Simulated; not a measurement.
**CH2I2: interaction energy of a dimer with the counterpoise correction from a Python script**

How strongly do two molecules of CH2I2 bind, and how much of that is basis error? Wanted for CH2I2: the interaction energy of a dimer with the counterpoise correction. SMILES: ICI.

Program: the Python package of the program. Level of theory: r2SCAN/def2-SVP. These are calculated values, not measurements.

## 1. Starting point

Bond lengths: I1–C2 2.144 Å, C2–I3 2.094 Å, C2–H4 1.088 Å, C2–H5 1.106 Å. Angles: I1–C2–I3 105.6°, I1–C2–H4 113.3°, I1–C2–H5 111.4°, I3–C2–H4 106.5°, I3–C2–H5 109.5°, H4–C2–H5 110.2°.

The script holds or builds the structure itself.

## 2. Script

Input file dimer.py:

```python
import dft as az

FIRST = [
    ("I", (-0.5211, -1.0252, 1.6448)),
    ("C", (-0.1873, 0.1267, -0.133)),
    ("I", (1.8689, 0.0019, -0.5083)),
    ("H", (-0.415, 1.1836, -0.0097)),
    ("H", (-0.7456, -0.2871, -0.9936)),
]
SECOND = [
    ("I", (-3.6331, -1.5526, 1.3038)),
    ("C", (-3.7047, -2.7645, -0.4639)),
    ("I", (-4.0604, -1.4372, -2.0438)),
    ("H", (-4.5294, -3.4745, -0.4655)),
    ("H", (-2.7465, -3.2909, -0.6324)),
]

def energy(atoms, ghosts=()):
    molecule = az.Crystal.molecule()
    for symbol, xyz in atoms:
        molecule = molecule.atom(symbol, xyz)
    calc = (
        molecule.calculation()
        .basis(gaussian="def2-SVP")
        .functional("r2scan")
    )
    deck = calc.input()
    if ghosts:
        deck = deck.set(az.key.basis.gaussian.ghost_atoms, [{"symbol": s, "position_ang": list(xyz)} for s, xyz in ghosts])
    return az.Session.from_dict(deck).plan().execute().report["free_energy_ev"]


def main() -> None:
    both = energy(FIRST + SECOND)
    alone = energy(FIRST) + energy(SECOND)
    ghosted = energy(FIRST, SECOND) + energy(SECOND, FIRST)
    print(f"dimer {both:.6f} eV")
    print(f"interaction, uncorrected   {23.060548 * (both - alone):8.3f} kcal/mol")
    print(f"interaction, counterpoise  {23.060548 * (both - ghosted):8.3f} kcal/mol")
    print(f"basis-set superposition    {23.060548 * (alone - ghosted):8.3f} kcal/mol")


if __name__ == "__main__":
    main()
```

## 3. The calls as engine input

The engine receives this input (first run):

```yaml
crystal:
  periodic: [false, false, false]
  atoms:
    - { symbol: I, position_ang: [-0.5211, -1.0252, 1.6448] }
    - { symbol: C, position_ang: [-0.1873, 0.1267, -0.133] }
    - { symbol: I, position_ang: [1.8689, 0.0019, -0.5083] }
    - { symbol: H, position_ang: [-0.415, 1.1836, -0.0097] }
    - { symbol: H, position_ang: [-0.7456, -0.2871, -0.9936] }
    - { symbol: I, position_ang: [-3.6331, -1.5526, 1.3038] }
    - { symbol: C, position_ang: [-3.7047, -2.7645, -0.4639] }
    - { symbol: I, position_ang: [-4.0604, -1.4372, -2.0438] }
    - { symbol: H, position_ang: [-4.5294, -3.4745, -0.4655] }
    - { symbol: H, position_ang: [-2.7465, -3.2909, -0.6324] }
basis:
  gaussian:
    orbitals: def2-SVP
hamiltonian:
  xc: r2scan
```

## 4. The run

Started as:

```bash
$ python dimer.py
```

What it wrote:

```text
dimer -34550.370883 eV
interaction, uncorrected     17.738 kcal/mol
interaction, counterpoise    18.218 kcal/mol
basis-set superposition       0.480 kcal/mol
```

Wall time 79 s (1 thread of Arm Neoverse N1, shared host); peak memory 0.31 GiB.

## 5. Inputs of later runs

The engine's inputs for some of the other runs:

Run 2, against run 1:

```diff
@@ -9,5 +8,0 @@
-    - { symbol: I, position_ang: [-3.6331, -1.5526, 1.3038] }
-    - { symbol: C, position_ang: [-3.7047, -2.7645, -0.4639] }
-    - { symbol: I, position_ang: [-4.0604, -1.4372, -2.0438] }
-    - { symbol: H, position_ang: [-4.5294, -3.4745, -0.4655] }
-    - { symbol: H, position_ang: [-2.7465, -3.2909, -0.6324] }
```

Run 3, against run 1:

```diff
@@ -4,5 +3,0 @@
-    - { symbol: I, position_ang: [-0.5211, -1.0252, 1.6448] }
-    - { symbol: C, position_ang: [-0.1873, 0.1267, -0.133] }
-    - { symbol: I, position_ang: [1.8689, 0.0019, -0.5083] }
-    - { symbol: H, position_ang: [-0.415, 1.1836, -0.0097] }
-    - { symbol: H, position_ang: [-0.7456, -0.2871, -0.9936] }
```

Run 5, against run 1:

```diff
@@ -4,5 +3,0 @@
-    - { symbol: I, position_ang: [-0.5211, -1.0252, 1.6448] }
-    - { symbol: C, position_ang: [-0.1873, 0.1267, -0.133] }
-    - { symbol: I, position_ang: [1.8689, 0.0019, -0.5083] }
-    - { symbol: H, position_ang: [-0.415, 1.1836, -0.0097] }
-    - { symbol: H, position_ang: [-0.7456, -0.2871, -0.9936] }
@@ -16,0 +12,6 @@
+    ghost_atoms:
+      - { symbol: I, position_ang: [-0.5211, -1.0252, 1.6448] }
+      - { symbol: C, position_ang: [-0.1873, 0.1267, -0.133] }
+      - { symbol: I, position_ang: [1.8689, 0.0019, -0.5083] }
+      - { symbol: H, position_ang: [-0.415, 1.1836, -0.0097] }
+      - { symbol: H, position_ang: [-0.7456, -0.2871, -0.9936] }
```

## 6. Run by run

One row for each of the 5 runs:

| run | system | ghost atoms | energy (eV) | SCF cycles | CPU time (s) |
| --- | --- | --- | --- | --- | --- |
| 1 | C2H4I4 | not set | -34550.3709 | 18 | 31 |
| 2 | CH2I2 | not set | -17275.5701 | 15 | 6.3 |
| 3 | CH2I2 | not set | -17275.5700 | 15 | 6.3 |
| 4 | CH2I2 | a list of 5 | -17275.5808 | 14 | 17 |
| 5 | CH2I2 | a list of 5 | -17275.5801 | 15 | 17 |

Totals carry meaning only in balanced differences at one level of theory.

## 7. What came out

| quantity | value |
| --- | --- |
| interaction energy, uncorrected | 17.738 kcal/mol |
| interaction energy, counterpoise | 18.218 kcal/mol |
| runs compared | 5 |

In words: The pair is unbound at this geometry and level. Uncorrected it is 17.738 kcal/mol, with the counterpoise correction 18.218 kcal/mol; the difference, 0.48 kcal/mol, is the superposition error. The pose is repulsive. The dimer is a generated trial pose of unrelaxed monomers, not a minimum, so the figure is no binding energy, and the basis set is small. def2 sets replace the cores of elements past krypton by effective core potentials. This level lacks the dispersion part of the attraction (electrostatics and induction are there), which can decide the sign where the interaction is weak.
